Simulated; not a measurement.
# Zn2SnN2: one candidate of a structure search

The task: take a trial cell of Zn2SnN2 to zero force and stress.

Method: DFT PBE, scalar-relativistic, plane waves, PAW.

## 1. Starting point

It takes space group I4/mmm (No. 139, tetragonal). Conventional cell: a = 3.790 Å, b = 3.790 Å, c = 10.129 Å, α = 90.00°, β = 90.00°, γ = 90.00°. Zn (site symmetry -4m2) has 4 N at 2.28 Å as nearest neighbours. Sn (site symmetry 4/mmm) has 8 N at 2.96 Å and 8 Zn at 3.16 Å as nearest neighbours. 

Structure file:

```
Zn Sn N
1.0
    -1.89513    1.89513    5.06426
     1.89513   -1.89513    5.06426
     1.89513    1.89513   -5.06426
Zn Sn N
2 1 2
Direct
  0.75000 0.25000 0.50000
  0.25000 0.75000 0.50000
  0.00000 0.00000 0.00000
  0.37500 0.37500 0.00000
  0.62500 0.62500 0.00000
```

A structure generator made this guess: species swapped into a database cell of HoFe2B2 (I4/mmm, No. 139), with Sn on the Ho sites, Zn on the Fe sites and N on the B sites. Lengths come from tabulated atomic sizes and are only a guess.

## 2. Probe: one point on a coarse mesh

input.yaml reads:

```yaml
crystal:
  lattice:
    - [-1.89513369, 1.89513369, 5.06425733]
    - [1.89513369, -1.89513369, 5.06425733]
    - [1.89513369, 1.89513369, -5.06425733]
  atoms:
    - { symbol: Zn, position: [0.75, 0.25, 0.5] }
    - { symbol: Zn, position: [0.25, 0.75, 0.5] }
    - { symbol: Sn, position: [0.0, 0.0, 0.0] }
    - { symbol: "N", position: [0.375, 0.375, 0.0] }
    - { symbol: "N", position: [0.625, 0.625, 0.0] }
basis:
  ecutwfc: 420
kpoints:
  mp_grid: { grid: [6, 6, 6] }
hamiltonian:
  xc: pbe
scf:
  occupations: { method: gaussian, width: 0.1 }
  lower_state_search: "off"
output:
  forces: true
  stress: true
  eigenvalues: true
```

Started as:

```bash
$ dft run input.yaml --threads 1 --pin off --max-ram 2560MiB --backend cpu --events-out ev --progress --plain --runs-dir out
```

Log (excerpt; [...] marks lines left out):

```text
[...]
SCF converged after 8 iterations
Free energy (F): -13426.351723 eV
[...]
E sigma→0 (E₀):  -13426.349066 eV
Entropy (-TS):   -0.005315 eV (-1.063 meV/atom)
Fermi energy:    9.962325 eV
[...]
--- Forces (eV/Å), atoms counted from 1 ---
  atom   1  Zn    -0.00000000    -0.00000000    -0.00000000
  atom   2  Zn     0.00000000    -0.00000000     0.00000000
  atom   3  Sn    -0.00000000     0.00000000    -0.00000000
  atom   4  N     -0.00000000     0.00000000    -1.54346350
  atom   5  N      0.00000000     0.00000000     1.54346350
[...]
--- Stress (GPa, compression-positive) ---
      -11.447385       0.000000      -0.000000
        0.000000     -11.447385       0.000000
       -0.000000      -0.000000       0.414551
  P = ⅓ Tr σ = -7.4934 GPa (-74.934 kbar)
--- Band table (eV; the first three rows and the last of 30) ---
  k-point 0: bands = ["-11.9426", "-11.9316", "-11.9124", "-11.9124", "-11.8567", "-4.6526", "-2.9796", "2.2191", "2.5943", "2.7205", "2.7205", "2.7250", "3.3574", "3.3574", "3.4334", "3.6226", "3.7596", "3.8927", "5.2635", "7.4852", "7.4852", "8.3278", "8.3278", "8.8908", "10.8330", [...]
[...]
```

Wall time 4.2 s (1 thread of Intel Xeon Platinum 8259CL at 2.50GHz (Skylake/Cascade Lake), shared host); peak memory 0.43 GiB.

Read-out: pressure -7.5 GPa, largest force 1.54 eV/Å, gap on this mesh none (metal). A cheap, loose relaxation comes first.

## 3. A loose first relaxation

Changes to input.yaml since step 2:

```diff
@@ -24 +24,6 @@
   eigenvalues: true
+relax:
+  adjacent_minimum: "off"
+  f_tol: 0.04
+  max_steps: 70
+  cell: { stress_tol: 0.4 }
```

Started as:

```bash
$ dft run input.yaml --threads 1 --pin off --max-ram 2560MiB --backend cpu --events-out ev --progress --plain --runs-dir out
```

Log:

```text
Warning: RAYON_NUM_THREADS=1 ignored (pool sized by the plan → 1); use --threads N
basis.fft_grid_basis auto: the FFT boxes are laid along the combinations [[1, 0, 1], [0, 1, 1], [0, 0, 1]] of the cell's own vectors, 3.790, 3.790 and 5.730 Å long. The dense box has 27×27×40 points. Along the cell's own vectors, as sized, it would have 40×40×40, 2.19 times as many. Of the 16 symmetry operations that the crystal satisfies within crystal.symmetry.tolerance (time reversal apart; of a slab, those that keep its plane) the dense box along the cell's own vectors carries 16, and the one as laid loses 12 of those. basis.fft_grid_basis: typed keeps the cell's own vectors: state it where this run's energies or levels are differenced outside the engine with another run's, or held beside a run that keeps those vectors.
Engine: dft, x86_64-unknown-linux-gnu
Pseudopotentials: kind: paw
Pseudopotential: Zn, paw, valence charge 12, recommended cutoff 420 eV (normal), Zn.paw
Pseudopotential: Sn, paw, valence charge 14, recommended cutoff 420 eV (normal), Sn.paw
Pseudopotential: N, paw, valence charge 5, recommended cutoff 420 eV (normal), N.paw
Functional definition: PBE
  parameter kappa = 0.804
  parameter beta = 0.06672455060314922
  exchange = pbe_x(kappa = kappa, mu = beta*pi^2/3)
  correlation = pbe_c(beta = beta)
Crystal: 5 atoms, lattice volume = 72.754 Å³
Basis set: ecut = 420 eV, 1397 PW (Γ), FFT grids on a1+a3, a2+a3, a3, exchange–correlation on 54×54×80 points (8 copies of the dense FFT grid, shifted against one another)
Bands: 29, of which v1, the nominal top of the filled ones, is band 24 counted from 1 (23 counted from 0)
Symmetry: 16 space group operations
Space group: I4/mmm (ITA 139), of the structure as read, at distance tolerance 4.2e-5 Å
k-points: 30 of 216
Non-local potential: Zn, projectors of the file, l = 0: 2, l = 1: 2, l = 2: 3, l = 3: 1
Non-local potential: Sn, projectors of the file, l = 0: 2, l = 1: 2, l = 2: 2, l = 3: 2
Non-local potential: N, projectors of the file, l = 0: 2, l = 1: 2, l = 2: 1
PAW form: soft (Blöchl's): semilocal exchange-correlation on the pseudo side does not see the compensation charge
PAW one-centre angular grid: Zn, 590 points (default); XC on 64 Gauss nodes
PAW one-centre angular grid: Sn, 590 points (default); XC on 64 Gauss nodes
PAW one-centre angular grid: N, 110 points (default); XC on 64 Gauss nodes
Initial density: superposition of atomic densities (neutral atoms: chi_scale 0, normalization atom), corrected by the library's trained network
Initial wavefunctions: pseudopotential atomic-orbital guess
Functional: x = pbe(κ = 0.804, μ = 0.2195149727645171), c = pbe(β = 0.06672455060314922)
SCF iter   1: F=—  HF=-13426.353384 eV  |F-HF|=—  |Δ(HF+E_count)|=         —  Δρ=2.94e-3  dr2=6.52e-3  ethr=1.77e-3  ⟨swp⟩=5.8  Hψ=3921  notcnv=0
preconditioner: auto → Kerker (q_TF=auto, 2.546 Å⁻¹)  [metal: Δε(μ)=0.027 eV  Ē_g=12.393 eV  σ=0.100 eV  W_gap=0.15  n_scr=24 (ndim 8)  ℏωp=30.2 eV  f_vac=0.000  D(μ)=1.04/eV (n_scr^D=2)]
SCF iter   2: F=—  HF=-13426.352160 eV  |F-HF|=—  |Δ(HF+E_count)|=   1.22e-3  Δρ=1.59e-3  dr2=2.55e-3  ethr=1.36e-5  ⟨swp⟩=1.5  Hψ=1356  notcnv=0
SCF iter   3: F=—  HF=-13426.351841 eV  |F-HF|=—  |Δ(HF+E_count)|=   3.19e-4  Δρ=5.37e-4  dr2=2.84e-4  ethr=5.31e-6  ⟨swp⟩=2.5  Hψ=1461  notcnv=0
SCF iter   4: F=—  HF=-13426.351753 eV  |F-HF|=—  |Δ(HF+E_count)|=   8.83e-5  Δρ=2.81e-4  dr2=8.39e-5  ethr=5.92e-7  ⟨swp⟩=2.0  Hψ=1472  notcnv=0
SCF iter   5: F=—  HF=-13426.351737 eV  |F-HF|=—  |Δ(HF+E_count)|=   1.55e-5  Δρ=1.75e-4  dr2=3.43e-5  ethr=1.75e-7  ⟨swp⟩=2.0  Hψ=1556  notcnv=0
SCF iter   6: F=—  HF=-13426.351725 eV  |F-HF|=—  |Δ(HF+E_count)|=   1.26e-5  Δρ=6.83e-5  dr2=4.29e-6  ethr=7.14e-8  ⟨swp⟩=2.0  Hψ=1335  notcnv=0
SCF iter   7: F=—  HF=-13426.351723 eV  |F-HF|=—  |Δ(HF+E_count)|=   1.58e-6  Δρ=1.86e-5  dr2=2.11e-7  ethr=8.94e-9  ⟨swp⟩=2.0  Hψ=1569  notcnv=0
SCF iter   8: F=-13426.351723 eV  HF=-13426.351723 eV  |F-HF|=8.12e-9  |Δ(HF+E_count)|=   7.74e-8  Δρ=4.51e-6  dr2=1.72e-8  ethr=2.08e-10  ⟨swp⟩=7.2  Hψ=3827  notcnv=0
SCF 1 converged in 8 iterations: F = -13426.351723 eV  dr2 = 1.72e-8
relax step   1: F+E_penalty+E_count = -13426.35172311 eV  Δ(F+E_penalty+E_count) = +0.000e0 eV  max|allowed force component| = 1.543e0 eV/Å  Δτ_max = 0.0000 Å  P = -7.493 GPa  Ω = 72.754 Å³  (8 SCF iters, dr2 threshold 1.00e-7 eV, accepted)
Crystal: 5 atoms, lattice volume = 71.800 Å³
Basis set: ecut = 420 eV, 1381 PW (Γ), FFT grids on a1+a3, a2+a3, a3, exchange–correlation on 54×54×80 points (8 copies of the dense FFT grid, shifted against one another)
Initial density: handed on by an earlier stage of this run
Initial wavefunctions: those handed on with the density
iter 1 solved again at ethr=8.33e-4 eV; its pass at ethr=3.10e-3 eV (dr2=4.00e-1 eV) is discarded
SCF iter   1: F=—  HF=-13427.020448 eV  |F-HF|=—  |Δ(HF+E_count)|=         —  Δρ=2.10e-2  dr2=4.00e-1  ethr=8.33e-4  ⟨swp⟩=1.0  Hψ=5180  notcnv=0
preconditioner: auto → Kerker (q_TF=auto, 2.551 Å⁻¹)  [metal: Δε(μ)=0.040 eV  Ē_g=12.588 eV  σ=0.100 eV  W_gap=0.22  n_scr=24 (ndim 8)  ℏωp=30.4 eV  f_vac=0.000  D(μ)=0.40/eV (n_scr^D=0)]
SCF iter   2: F=—  HF=-13426.956998 eV  |F-HF|=—  |Δ(HF+E_count)|=   6.34e-2  Δρ=9.38e-3  dr2=9.65e-2  ethr=8.33e-4  ⟨swp⟩=2.0  Hψ=1087  notcnv=0
preconditioner: auto → Resta (q_TF=auto, 2.551 Å⁻¹)  ε∞=6.8  [insulator: Δε(μ)=0.143 eV  Ē_g=12.620 eV  σ=0.100 eV  W_gap=0.60  n_scr=24 (ndim 8)  ℏωp=30.4 eV  f_vac=0.000  D(μ)=0.32/eV (n_scr^D=0)  ε∞_Penn≈6.8]
SCF iter   3: F=—  HF=-13426.940669 eV  |F-HF|=—  |Δ(HF+E_count)|=   1.63e-2  Δρ=1.77e-3  dr2=2.30e-3  ethr=2.01e-4  ⟨swp⟩=2.0  Hψ=1237  notcnv=0  defer=14
SCF iter   4: F=—  HF=-13426.940981 eV  |F-HF|=—  |Δ(HF+E_count)|=   3.12e-4  Δρ=1.79e-3  dr2=1.43e-3  ethr=4.79e-6  ⟨swp⟩=2.4  Hψ=1599  notcnv=0  defer=14
SCF iter   5: F=—  HF=-13426.939983 eV  |F-HF|=—  |Δ(HF+E_count)|=   9.98e-4  Δρ=3.10e-4  dr2=8.77e-5  ethr=2.99e-6  ⟨swp⟩=2.0  Hψ=1355  notcnv=0  defer=14
SCF iter   6: F=—  HF=-13426.939972 eV  |F-HF|=—  |Δ(HF+E_count)|=   1.10e-5  Δρ=5.75e-5  dr2=2.54e-6  ethr=1.83e-7  ⟨swp⟩=2.1  Hψ=1274  notcnv=0  defer=14
SCF iter   7: F=-13426.939972 eV  HF=-13426.939972 eV  |F-HF|=2.70e-8  |Δ(HF+E_count)|=   4.16e-7  Δρ=9.47e-6  dr2=8.25e-8  ethr=1.04e-9  ⟨swp⟩=8.9  Hψ=4620  notcnv=0
SCF 2 converged in 7 iterations: F = -13426.939972 eV  dr2 = 8.25e-8
relax step   2: F+E_penalty+E_count = -13426.93997239 eV  Δ(F+E_penalty+E_count) = -5.882e-1 eV  max|allowed force component| = 9.275e-1 eV/Å  Δτ_max = 0.1170 Å  P = -4.972 GPa  Ω = 71.800 Å³  energy of the carried Pulay correction = +1.882e-3 eV  (7 SCF iters, dr2 threshold 5.00e-7 eV, accepted)
Crystal: 5 atoms, lattice volume = 67.921 Å³
Basis set: ecut = 420 eV, 1323 PW (Γ), FFT grids on a1+a3, a2+a3, a3, exchange–correlation on 54×54×80 points (8 copies of the dense FFT grid, shifted against one another)
iter 1 solved again at ethr=1.16e-3 eV; its pass at ethr=3.10e-3 eV (dr2=5.55e-1 eV) is discarded
SCF iter   1: F=—  HF=-13427.159889 eV  |F-HF|=—  |Δ(HF+E_count)|=         —  Δρ=2.65e-2  dr2=5.55e-1  ethr=1.16e-3  ⟨swp⟩=1.3  Hψ=5578  notcnv=0
preconditioner: auto → Resta (q_TF=auto, 2.575 Å⁻¹)  ε∞=6.6  [insulator: Δε(μ)=0.318 eV  Ē_g=13.158 eV  σ=0.100 eV  W_gap=0.96  n_scr=24 (ndim 8)  ℏωp=31.2 eV  f_vac=0.000  D(μ)=0.02/eV (n_scr^D=0)  ε∞_Penn≈6.6]
SCF iter   2: F=—  HF=-13427.060868 eV  |F-HF|=—  |Δ(HF+E_count)|=   9.90e-2  Δρ=1.05e-2  dr2=1.05e-1  ethr=1.16e-3  ⟨swp⟩=2.3  Hψ=1162  notcnv=0
SCF iter   3: F=—  HF=-13427.041714 eV  |F-HF|=—  |Δ(HF+E_count)|=   1.92e-2  Δρ=1.77e-3  dr2=3.14e-3  ethr=2.19e-4  ⟨swp⟩=2.1  Hψ=1648  notcnv=0  defer=21
SCF iter   4: F=—  HF=-13427.041967 eV  |F-HF|=—  |Δ(HF+E_count)|=   2.52e-4  Δρ=1.52e-3  dr2=9.10e-4  ethr=6.55e-6  ⟨swp⟩=3.0  Hψ=1863  notcnv=0  defer=21
SCF iter   5: F=—  HF=-13427.041208 eV  |F-HF|=—  |Δ(HF+E_count)|=   7.59e-4  Δρ=2.61e-4  dr2=4.66e-5  ethr=1.89e-6  ⟨swp⟩=3.5  Hψ=1750  notcnv=0  defer=21
SCF iter   6: F=—  HF=-13427.041232 eV  |F-HF|=—  |Δ(HF+E_count)|=   2.41e-5  Δρ=1.05e-4  dr2=7.34e-6  ethr=9.71e-8  ⟨swp⟩=2.9  Hψ=1916  notcnv=0  defer=21
SCF iter   7: F=—  HF=-13427.041232 eV  |F-HF|=—  |Δ(HF+E_count)|=   2.81e-7  Δρ=2.10e-5  dr2=3.26e-7  ethr=1.04e-9  ⟨swp⟩=9.5  Hψ=5441  notcnv=0
SCF iter   8: F=-13427.041232 eV  HF=-13427.041232 eV  |F-HF|=1.10e-7  |Δ(HF+E_count)|=   7.47e-8  Δρ=7.54e-6  dr2=2.96e-8  ethr=6.78e-10  ⟨swp⟩=5.6  Hψ=3791  notcnv=0
SCF 3 converged in 8 iterations: F = -13427.041232 eV  dr2 = 2.96e-8
relax step   3: F+E_penalty+E_count = -13427.04123190 eV  Δ(F+E_penalty+E_count) = -1.013e-1 eV  max|allowed force component| = 8.578e-1 eV/Å  Δτ_max = 0.1545 Å  P = +7.278 GPa  Ω = 67.921 Å³  energy of the carried Pulay correction = +9.798e-3 eV  (8 SCF iters, dr2 threshold 5.00e-7 eV, accepted)
[... 13 lines left out ...]
relax step   4: F+E_penalty+E_count = -13427.14018341 eV  Δ(F+E_penalty+E_count) = -9.895e-2 eV  max|allowed force component| = 1.472e-1 eV/Å  Δτ_max = 0.0530 Å  P = -2.376 GPa  Ω = 72.152 Å³  energy of the carried Pulay correction = +1.185e-3 eV  (8 SCF iters, dr2 threshold 5.00e-7 eV, accepted)
[... 12 lines left out ...]
relax step   5: F+E_penalty+E_count = -13427.15447531 eV  Δ(F+E_penalty+E_count) = -1.429e-2 eV  max|allowed force component| = 6.146e-2 eV/Å  Δτ_max = 0.0086 Å  P = +0.175 GPa  Ω = 70.216 Å³  energy of the carried Pulay correction = +5.064e-3 eV  (7 SCF iters, dr2 threshold 5.00e-7 eV, accepted)
[... 12 lines left out ...]
relax step   6: F+E_penalty+E_count = -13427.15536538 eV  Δ(F+E_penalty+E_count) = -8.901e-4 eV  max|allowed force component| = 1.687e-3 eV/Å  Δτ_max = 0.0096 Å  P = -0.018 GPa  Ω = 70.583 Å³  energy of the carried Pulay correction = +4.319e-3 eV  (6 SCF iters, dr2 threshold 5.00e-7 eV, accepted)
[... 11 lines left out ...]
relax step   7: F+E_penalty+E_count = -13427.16333490 eV  Δ(F+E_penalty+E_count) = -7.970e-3 eV  max|allowed force component| = 2.045e-3 eV/Å  Δτ_max = 0.0000 Å  P = +0.158 GPa  Ω = 70.583 Å³  stress off target by 6.67e-1 GPa  SCF on the basis re-selected at this cell (its energy is not comparable with the rows above)  (6 SCF iters)
[... 14 lines left out ...]
relax step   8: F+E_penalty+E_count = -13427.16383398 eV  Δ(F+E_penalty+E_count) = -4.991e-4 eV  max|allowed force component| = 8.906e-3 eV/Å  Δτ_max = 0.0020 Å  P = +0.010 GPa  Ω = 70.782 Å³  energy of the carried Pulay correction = -4.559e-4 eV  (6 SCF iters, dr2 threshold 5.00e-7 eV, accepted)
iter 1 solved again at ethr=8.46e-8 eV; its pass at ethr=3.10e-3 eV (dr2=4.06e-5 eV) is discarded
SCF iter   1: F=—  HF=-13427.164391 eV  |F-HF|=—  |Δ(HF+E_count)|=         —  Δρ=1.33e-4  dr2=3.19e-7  ethr=8.46e-8  ⟨swp⟩=3.0  Hψ=5969  notcnv=0
preconditioner: auto → Resta (q_TF=auto, 2.557 Å⁻¹)  ε∞=6.6  [insulator: Δε(μ)=0.150 eV  Ē_g=12.908 eV  σ=0.100 eV  W_gap=0.58  n_scr=24 (ndim 8)  ℏωp=30.6 eV  f_vac=0.000  D(μ)=0.17/eV (n_scr^D=0)  ε∞_Penn≈6.6]
SCF iter   2: F=—  HF=-13427.164415 eV  |F-HF|=—  |Δ(HF+E_count)|=   2.45e-5  Δρ=6.80e-5  dr2=1.00e-7  ethr=6.64e-10  ⟨swp⟩=2.3  Hψ=1562  notcnv=0
SCF iter   3: F=—  HF=-13427.164437 eV  |F-HF|=—  |Δ(HF+E_count)|=   2.20e-5  Δρ=8.89e-6  dr2=1.19e-8  ethr=2.09e-10  ⟨swp⟩=2.0  Hψ=1382  notcnv=0
iter 4 did not close the SCF: its close was put off for the readings that it lacked (scf_convergence_deferred on its scf_iter line)
SCF iter   4: F=-13427.164437 eV  HF=-13427.164437 eV  |F-HF|=1.15e-10  |Δ(HF+E_count)|=   2.15e-7  Δρ=7.47e-7  dr2=2.67e-10  ethr=2.47e-11  ⟨swp⟩=2.0  Hψ=1380  notcnv=0
iter 5 did not close the SCF: its close was put off for the readings that it lacked (scf_convergence_deferred on its scf_iter line)
SCF iter   5: F=-13427.164437 eV  HF=-13427.164437 eV  |F-HF|=1.04e-10  |Δ(HF+E_count)|=  1.53e-10  Δρ=3.04e-7  dr2=3.78e-11  ethr=1.00e-12  ⟨swp⟩=2.5  Hψ=1467  notcnv=0
SCF iter   6: F=-13427.164437 eV  HF=-13427.164437 eV  |F-HF|=2.55e-11  |Δ(HF+E_count)|=  8.73e-11  Δρ=1.30e-7  dr2=6.42e-12  ethr=1.00e-12  ⟨swp⟩=2.1  Hψ=2389  notcnv=0
SCF 9 converged in 6 iterations: F = -13427.164437 eV  dr2 = 6.42e-12
relax step   9: F+E_penalty+E_count = -13427.16443734 eV  Δ(F+E_penalty+E_count) = -6.034e-4 eV  max|allowed force component| = 8.838e-3 eV/Å  Δτ_max = 0.0000 Å  P = +0.017 GPa  Ω = 70.782 Å³  stress off target by 1.47e-1 GPa  SCF on the basis re-selected at this cell (its energy is not comparable with the rows above)  (6 SCF iters)
basis re-selected at this cell: Δ(F+E_penalty+E_count) = -6.034e-4 eV, ΔP = +0.007 GPa vs the last step (what re-selecting the basis moved, of the pressure what is left beyond the Pulay correction that the steps carried, after the strain that the cell walked since its last selection, with what the two solves' SCF thresholds leave and, on support functions, any second-order correction that the steps lacked; it is no measure of the basis error at this ecutwfc). This SCF's stress stands 1.47e-1 GPa from its target on what of the cell is left free (relax.cell.stress_tol is 4.00e-1 GPa) and its largest allowed force component is 8.84e-3 eV/Å (relax.f_tol is 4.00e-2 eV/Å): within both
SCF converged after 6 iterations
Free energy (F): -13427.164437 eV
Harris-Foulkes:  -13427.164437 eV  (|F-HF|=2.55e-11)
Internal energy: -13427.163603 eV  (E = F + TS)
E sigma→0 (E₀):  -13427.164020 eV
Entropy (-TS):   -0.000834 eV (-0.167 meV/atom)
Fermi energy:    10.209284 eV
--- Per-component energies (eV) ---
  E_band       = 38.342393
  E_kinetic    = 698.727914
  E_local      = -4681.831532  (includes V_loc(G=0)·N_el)
  E_nonlocal   = 1288.295859
  E_hartree    = 2130.995434
  E_xc         = -776.800227
  E_vxc        = -351.838886  (∫ρ·V_xc dr)
  E_paw        = -8040.039993  (= ΣΔE_a)
  E_vpaw       = -1177.001343  (= ΣTr[D̂ρ^β])
  E_aug_tail   = -0.000650  (compensation charges beyond the density's cutoff)
  E_ewald      = -4046.510408
  E_smearing   = -0.000834  (= −TS)
  E_closure    = -0.000000  (closes the sum)
  Σ components = -13427.164437   (vs F -13427.164437, Δ=0.00e0)
--- Forces (eV/Å), atoms counted from 1 ---
  atom   1  Zn     0.00000000     0.00000000     0.00000000
  atom   2  Zn    -0.00000000     0.00000000     0.00000000
  atom   3  Sn     0.00000000     0.00000000     0.00000000
  atom   4  N      0.00000000    -0.00000000     0.00883774
  atom   5  N      0.00000000     0.00000000    -0.00883774
  max |Σ_I F_I| component: 5.20e-18 eV/Å
--- Stress (GPa, compression-positive) ---
       -0.047608       0.000000       0.000000
        0.000000      -0.047608      -0.000000
        0.000000      -0.000000       0.147085
  P = ⅓ Tr σ = 0.0173 GPa (0.173 kbar)
--- Band table (eV; the first three rows and the last of 30) ---
  k-point 0: bands = ["-11.8012", "-11.7859", "-11.7290", "-11.7290", "-11.6861", "-4.7667", "-3.2567", "1.9256", "2.8229", "2.8726", "2.9909", "2.9909", "3.8679", "3.8679", "3.9530", "4.0535", "4.2646", "4.6427", "6.7024", "7.5511", "7.5511", "9.1002", "9.4592", "9.4592", "11.2759", "14.0651", "14.9668", "14.9668", "15.3910"]
  k-point 1: bands = ["-11.7751", "-11.7723", "-11.7364", "-11.7351", "-11.6977", "-4.4126", "-3.2070", "2.1677", "2.6937", "3.0450", "3.0931", "3.1748", "3.8349", "3.9602", "3.9636", "4.1199", "4.2291", "4.2814", "6.2117", "6.2699", "7.0204", "8.5490", "10.0002", "10.0792", "11.9034", "12.5557", "13.5060", "15.1143", "16.1844"]
  k-point 2: bands = ["-11.7542", "-11.7481", "-11.7472", "-11.7241", "-11.7131", "-3.6374", "-3.1454", "2.1932", "3.0037", "3.0371", "3.3006", "3.5519", "3.6605", "3.8228", "3.9316", "4.0326", "4.0908", "4.8020", "6.0055", "6.2471", "6.4530", "7.0086", "7.8048", "9.3118", "12.5076", "12.5601", "12.5867", "14.5514", "16.6209"]
  k-point 29: bands = ["-11.8013", "-11.7851", "-11.7291", "-11.7291", "-11.6861", "-4.5194", "-3.5984", "1.5674", "2.8226", "2.9354", "3.0202", "3.0202", "3.8635", "3.8635", "4.0506", "4.2645", "4.5272", "4.6427", "7.0119", "7.2520", "7.2520", "9.6693", "9.9041", "9.9041", "10.2295", "14.2368", "14.7210", "14.9198", "14.9198"]
--- Relaxed structure (7 steps of the walk, 7 accepted, 2 SCFs on fresh bases) ---
  F+E_penalty+E_count = -13427.16443734 eV   max|allowed force component| = 8.838e-3 eV/Å   (the final SCF, on the basis selected at the relaxed cell)
  cell:  # Å, volume = 70.7816 Å³
    - [-1.7847572071149447, 1.7847572071149447, 5.5552299025291525]
    - [1.7847572071149447, -1.7847572071149447, 5.5552299025291525]
    - [1.7847572071149447, 1.7847572071149447, -5.5552299025291525]
  atoms:
    - { symbol: Zn, position: [0.7500000000000001, 0.24999999999999997, 0.5000000000000001] }
    - { symbol: Zn, position: [0.24999999999999997, 0.7500000000000001, 0.5000000000000001] }
    - { symbol: Sn, position: [5.737587237221123e-19, 5.737587237221114e-19, -7.800990406963068e-34] }
    - { symbol: N, position: [0.35311683061943183, 0.35311683061943183, 1.3363790904514492e-33] }
    - { symbol: N, position: [0.6468831693805682, 0.6468831693805682, 2.8612044968894555e-33] }
```

Run time: 39 s. Hardware: 1 thread of Intel Xeon Platinum 8259CL at 2.50GHz (Skylake/Cascade Lake), shared host; peak memory 0.45 GiB.

Step by step:

```csv
step,E - E(step 1) (eV/cell),largest force component (eV/Å),pressure (GPa),volume (Å³)
1,0.0000,1.5435,-7.49,72.75
2,-0.5882,0.9275,-4.97,71.80
3,-0.6895,0.8578,7.28,67.92
4,-0.7885,0.1472,-2.38,72.15
5,-0.8028,0.0615,0.17,70.22
6,-0.8036,0.0017,-0.02,70.58
7,-0.8116,0.0020,0.16,70.58
8,-0.8121,0.0089,0.01,70.78
9,-0.8127,0.0088,0.02,70.78
```

Step 1 is the start. Steps 7, 9 each repeat the geometry before them on a plane-wave basis chosen anew, so the energy can jump there without any move.

Lengths and angles in the start's conventional setting:

|  | before | after | change |
| --- | --- | --- | --- |
| a (Å) | 3.790 | 3.570 | -5.8 % |
| b (Å) | 3.790 | 3.570 | -5.8 % |
| c (Å) | 10.129 | 11.110 | +9.7 % |
| volume (Å³/atom) | 14.55 | 14.16 | -2.7 % |
| shortest distance (Å) | 2.279 | 2.121 | -6.9 % |
| space group (0.01 Å) | I4/mmm | I4/mmm | same |

The run keeps the 16 symmetry operations of the start, so it could not have lowered the symmetry.

[end of part 1 of 2]
